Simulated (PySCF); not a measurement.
# CHClMgO2: the cost of one run

Computed with PySCF 2.14.0; each step states its level. No surroundings beyond the atoms listed, unless a continuum is named. Atoms count from 0, parts from 1.

## 1. Starting point

6 atoms, charge 0, multiplicity 1; geometry: GFN2-xTB. Parts: 1 = atoms 0–1, `[Mg+][Cl]`, charge 1; 2 = atoms 2–5, `O=C[O-]`, charge -1.

## 2. Optimising the geometry at PBE0-D3(BJ)/def2-SVPD

What the job is given:

```
{"job": {"xc": "PBE0", "basis": "def2-SVPD", "d3": "d3bj", "grid": 2, "kind": "geom", "shake": 0.01}, "charge": 0, "multiplicity": 1, "parts": [{"atoms": "0-1", "charge": 1, "multiplicity": 1}, {"atoms": "2-5", "charge": -1, "multiplicity": 1}]}
Mg    -0.081129    -0.436275    -1.270006
Cl    -0.457299     0.655146     0.509614
O     -0.663914    -0.227359    -3.149668
C      0.585258    -0.437610    -3.375778
O      1.401589    -0.640380    -2.508186
H      0.876085    -0.460149    -4.434524
```

Started as:

```console
$ OMP_NUM_THREADS=1 python cluster_run.py task.json out
```

This one command runs all jobs of the session in turn.

**Question.** How long does this first job take on 1 thread of Intel Xeon at 2.50GHz, shared host, and how much memory does it need?

About 2.2 min, with a peak of 0.56 GiB.
